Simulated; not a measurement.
Debugging an atomisation energy of AlBH₄S, SMILES B[S][AlH2] (Python API).

`run_tae.py`:
```python
from collections import Counter

import dft


def energy_of(molecule, charge=0, unpaired=0):
    calc = (
        molecule.calculation()
        .basis(gaussian='pcseg-2')
        .correlation('ccsd_t')
    )
    if charge:
        calc = calc.charge(charge)
    if unpaired:
        calc = calc.spin('collinear', total=unpaired)
    report = calc.run(threads=1).report
    if report['published_state_doubts']:
        print('  doubts:', report['published_state_doubts'])
    return report['free_energy_ev']

system = (
    dft.Crystal.molecule()
    .atom('B', (-1.3825, 0.2425, -0.4571))
    .atom('S', (0.1818, 0.6664, -1.3536))
    .atom('Al', (1.3778, -0.2304, 0.3147))
    .atom('H', (-1.9018, -0.7333, -0.6577))
    .atom('H', (-1.8998, 1.0727, 0.2519))
    .atom('H', (1.7792, -1.7696, 0.3009))
    .atom('H', (-1.2825, 0.2425, -0.4571))
)

unpaired = {'B': 1, 'S': 2, 'Al': 1, 'H': 1}
counts = Counter(site.symbol for site in system.cartesian_sites)
atom_energy = {s: energy_of(dft.Crystal.molecule().atom(s, (0, 0, 0)), 0, unpaired[s]) for s in counts}
whole = energy_of(system, 0, 0)
for s, e in atom_energy.items():
    print(f'{s:2s} x{counts[s]}  {e:14.5f} eV')
print(f'AlBH4S: {whole:.5f} eV')
split = sum(counts[s] * e for s, e in atom_energy.items()) - whole
print(f'atomisation energy (no zero-point term): {split:.3f} eV, {split / sum(counts.values()):.3f} eV an atom')
```

Output of `python run_tae.py`:
```text
RunWarning: the results are in doubt because among natural orbitals full CI differs from the method by +0.101 eV
  doubts: ['large_difference']
B  x1      -669.18965 eV
S  x1    -10820.21337 eV
Al x1     -6582.83436 eV
H  x4       -13.60238 eV
AlBH4S: -17686.59526 eV
atomisation energy (no zero-point term): -440.052 eV, -62.865 eV an atom
```
(Warnings from the package without file and line.)

No error stopped it. What is wrong with the input all the same?

The fault: two atoms almost overlap. The change:

Script `run_tae.py`:
```python
from collections import Counter

import dft


def energy_of(molecule, charge=0, unpaired=0):
    calc = (
        molecule.calculation()
        .basis(gaussian='pcseg-2')
        .correlation('ccsd_t')
    )
    if charge:
        calc = calc.charge(charge)
    if unpaired:
        calc = calc.spin('collinear', total=unpaired)
    report = calc.run(threads=1).report
    if report['published_state_doubts']:
        print('  doubts:', report['published_state_doubts'])
    return report['free_energy_ev']

system = (
    dft.Crystal.molecule()
    .atom('B', (-1.3825, 0.2425, -0.4571))
    .atom('S', (0.1818, 0.6664, -1.3536))
    .atom('Al', (1.3778, -0.2304, 0.3147))
    .atom('H', (-1.9018, -0.7333, -0.6577))
    .atom('H', (-1.8998, 1.0727, 0.2519))
    .atom('H', (1.7792, -1.7696, 0.3009))
    .atom('H', (1.9065, 0.6837, 1.5554))
)

unpaired = {'B': 1, 'S': 2, 'Al': 1, 'H': 1}
counts = Counter(site.symbol for site in system.cartesian_sites)
atom_energy = {s: energy_of(dft.Crystal.molecule().atom(s, (0, 0, 0)), 0, unpaired[s]) for s in counts}
whole = energy_of(system, 0, 0)
for s, e in atom_energy.items():
    print(f'{s:2s} x{counts[s]}  {e:14.5f} eV')
print(f'AlBH4S: {whole:.5f} eV')
split = sum(counts[s] * e for s, e in atom_energy.items()) - whole
print(f'atomisation energy (no zero-point term): {split:.3f} eV, {split / sum(counts.values()):.3f} eV an atom')
```

The mended script runs so:

```console
$ python run_tae.py
B  x1      -669.18965 eV
S  x1    -10820.21337 eV
Al x1     -6582.83436 eV
H  x4       -13.60238 eV
AlBH4S: -18147.27024 eV
atomisation energy (no zero-point term): 20.623 eV, 2.946 eV an atom
```

Caveats:
- Total energies depend on the basis set; only differences at equal settings carry meaning.
- The geometry is a force-field or estimated start, not a minimum of this method, and the basis set is short of its limit. All parts are taken at fixed geometry, without zero-point energy.
- The whole script took 22 s on 1 thread of Arm Neoverse V1 (shared host), peak memory 1 GiB.

(Lines on the test bed's own set-up are left out of the output.)
